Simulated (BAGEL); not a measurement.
# TiF4 (SMILES [F][Ti]([F])([F])[F]) at HF/3-21G (density fitting with qzvpp-jkfit)

Aim: the energy change on altering one bond length of TiF4 at HF/3-21G (density fitting with qzvpp-jkfit), from 2 runs. 

Program for the calculation: BAGEL 1.2.2.

6 further runs of the same task are left out: 6 that didn't finish.

**1. The system as given**

TiF4 has 5 atoms, charge 0, and is taken as a singlet. SMILES: `[F][Ti]([F])([F])[F]`. The shape is that of a PBE0-D4/def2-TZVP optimisation.

Bond lengths: F1–Ti2 1.740 Å, Ti2–F3 1.740 Å, Ti2–F4 1.740 Å, Ti2–F5 1.740 Å. Angles: F1–Ti2–F3 109.5°, F1–Ti2–F4 109.5°, F1–Ti2–F5 109.5°, F3–Ti2–F4 109.5°, F3–Ti2–F5 109.5°, F4–Ti2–F5 109.5°.

**2. The energy at HF/3-21G (density fitting with qzvpp-jkfit)**

calc.json reads:

```json
{ "bagel": [

{
  "title": "molecule",
  "basis": "3-21g",
  "df_basis": "qzvpp-jkfit",
  "angstrom": true,
  "geometry": [
    { "atom": "F", "xyz": [       0.175050,      -0.756690,       1.556510 ] },
    { "atom": "Ti", "xyz": [      -0.000010,       0.000040,       0.000020 ] },
    { "atom": "F", "xyz": [      -1.250130,       1.207040,       0.079520 ] },
    { "atom": "F", "xyz": [      -0.427660,      -1.200750,      -1.183680 ] },
    { "atom": "F", "xyz": [       1.502740,       0.750380,      -0.452370 ] }
  ]
},

{ "title": "hf" },

{ "title": "print", "file": "orbitals.molden", "orbitals": true }

]}
```

Run with:

```bash
$ BAGEL_NUM_THREADS=1 BAGEL calc.json > calc.out
```

The program printed:

```text
* using 1 threads per process

  ===============================================================
  ===============================================================

  *** Geometry ***

  { "atom" : "F", "xyz" : [      0.330797,     -1.429937,      2.941378 ] },
  { "atom" : "Ti", "xyz" : [     -0.000019,      0.000076,      0.000038 ] },
  { "atom" : "F", "xyz" : [     -2.362403,      2.280975,      0.150271 ] },
  { "atom" : "F", "xyz" : [     -0.808160,     -2.269089,     -2.236831 ] },
  { "atom" : "F", "xyz" : [      2.839767,      1.418013,     -0.854855 ] },

  Number of auxiliary basis functions:      572

  Since a DF basis is specified, we compute 2- and 3-index integrals:
    o Being stored without compression. Storage requirement is 0.018 GB

  Number of basis functions:       63
  Number of electrons      :       58

    * METHOD: MOLECULE                             0.28

  *** RHF ***

  === Nuclear Repulsion ===
   331.4691484479

      * DIIS with orbital gradients will be used.

  === RHF iteration (3-21g) ===
      0      -1239.62404173          0.03959840           0.06
      1      -1239.39224121          0.06047259           0.05
      2      -1240.16194240          0.00331229           0.05
      3      -1240.16522667          0.00066656           0.05
      4      -1240.16545134          0.00017514           0.05
      5      -1240.16548238          0.00004662           0.05
      6      -1240.16548548          0.00001238           0.05
      7      -1240.16548561          0.00000153           0.05
      8      -1240.16548561          0.00000030           0.05
      9      -1240.16548561          0.00000018           0.05
     10      -1240.16548561          0.00000002           0.05
     11      -1240.16548561          0.00000001           0.07
    * SCF iteration converged.

    * Permanent dipole moment:
           (    0.000024,    -0.000158,    -0.000084) a.u.

    * METHOD: HF                                   0.79

    * METHOD: PRINT                                0.00

  ===============================================================
```

Run time: 1.2 s. Hardware: 1 thread of Intel Xeon 6975P-C (Granite Rapids), shared host; peak memory 0.12 GiB.

**3. The distorted shape at the same level**

input.json reads:

```json
{ "bagel" : [

{
  "title" : "molecule",
  "basis" : "3-21g",
  "df_basis" : "qzvpp-jkfit",
  "angstrom" : true,
  "geometry" : [
    { "atom" : "F", "xyz" : [    0.239186,   -0.576604,    1.734033 ] },
    { "atom" : "Ti", "xyz" : [    0.064126,    0.180126,    0.177543 ] },
    { "atom" : "F", "xyz" : [   -1.185994,    1.387126,    0.257043 ] },
    { "atom" : "F", "xyz" : [   -0.427660,   -1.200750,   -1.183680 ] },
    { "atom" : "F", "xyz" : [    1.566876,    0.930466,   -0.274847 ] }
  ]
},
{ "title" : "hf", "charge" : 0 },
{ "title" : "print", "file" : "orbitals.molden", "orbitals" : true }

]}
```

Run with:

```bash
$ BAGEL_NUM_THREADS=1 BAGEL input.json > input.out
```

The program printed:

```text
* using 1 threads per process

  ===============================================================
  ===============================================================

  *** Geometry ***

  { "atom" : "F", "xyz" : [      0.451996,     -1.089624,      3.276847 ] },
  { "atom" : "Ti", "xyz" : [      0.121181,      0.340389,      0.335508 ] },
  { "atom" : "F", "xyz" : [     -2.241204,      2.621288,      0.485741 ] },
  { "atom" : "F", "xyz" : [     -0.808160,     -2.269089,     -2.236831 ] },
  { "atom" : "F", "xyz" : [      2.960967,      1.758326,     -0.519386 ] },

  Number of auxiliary basis functions:      572

  Since a DF basis is specified, we compute 2- and 3-index integrals:
    o Being stored without compression. Storage requirement is 0.018 GB

  Number of basis functions:       63
  Number of electrons      :       58

    * METHOD: MOLECULE                             0.21

  *** RHF ***

  === Nuclear Repulsion ===
   320.4049655069

      * DIIS with orbital gradients will be used.

  === RHF iteration (3-21g) ===
      0      -1239.54553044          0.03989621           0.05
      1      -1238.91798606          0.07711908           0.05
      2      -1240.11737258          0.00529950           0.05
      3      -1240.12500942          0.00118567           0.05
      4      -1240.12558973          0.00045819           0.05
      5      -1240.12571713          0.00018497           0.05
      6      -1240.12575765          0.00004752           0.05
      7      -1240.12576075          0.00001584           0.05
      8      -1240.12576102          0.00000231           0.05
      9      -1240.12576102          0.00000094           0.05
     10      -1240.12576102          0.00000040           0.05
     11      -1240.12576102          0.00000018           0.05
     12      -1240.12576102          0.00000005           0.05
     13      -1240.12576102          0.00000002           0.05
     14      -1240.12576102          0.00000001           0.05
     15      -1240.12576103          0.00000001           0.05
    * SCF iteration converged.

    * Permanent dipole moment:
           (   -0.142903,    -0.401471,    -0.395689) a.u.

    * METHOD: HF                                   0.92

    * METHOD: PRINT                                0.00

  ===============================================================
```

It took 1.3 s on 1 thread of Intel Xeon 6975P-C (Granite Rapids), shared host; peak memory 0.12 GiB.

**4. Outcome**

Level: HF/3-21G (density fitting with qzvpp-jkfit).

| quantity | value |
| --- | --- |
| first shape: total energy | -1240.16549 Eh |
| first shape: dipole moment | 0.00 D |
| first shape: HOMO energy | -17.16 eV |
| first shape: LUMO energy | 1.05 eV |
| first shape: HOMO–LUMO gap | 18.21 eV |
| distorted shape: total energy | -1240.12576 Eh |
| distorted shape: dipole moment | 1.48 D |
| distorted shape: HOMO energy | -15.52 eV |
| distorted shape: LUMO energy | 0.17 eV |
| distorted shape: HOMO–LUMO gap | 15.69 eV |
| energy change with the Ti2–F4 bond stretched from 1.740 to 2.000 Å | 1.081 eV |

With the Ti2–F4 bond stretched from 1.740 to 2.000 Å the energy rises by 1.08 eV (104 kJ/mol). The first shape isn't relaxed at this level, so the change isn't measured from a minimum.
